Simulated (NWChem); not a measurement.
|  | SMILES | formula | geometry optimised at |
|---|---|---|---|
| A | N[SiH2][SiH3] | Si2NH7 | PBE0/def2-SVP |
| B | F[C](F)(F)[GaH2] | CH2F3Ga | PBE0/def2-SVP |
| C | C1S(CCC1)(=O)=O | C4H8O2S | B3LYP/6-31G* (spherical d) |
| D | C1=CCC=C1 | C5H6 | PBE-D3(BJ)/def2-SVP |

Task: Rank by dipole moment, lowest first, as NWChem gives it at PBE0/3-21G. Flexible species stand in one conformer each, which need not be the lowest.

Result: D (0.58 D), A (1.43 D), B (1.94 D), C (5.59 D)
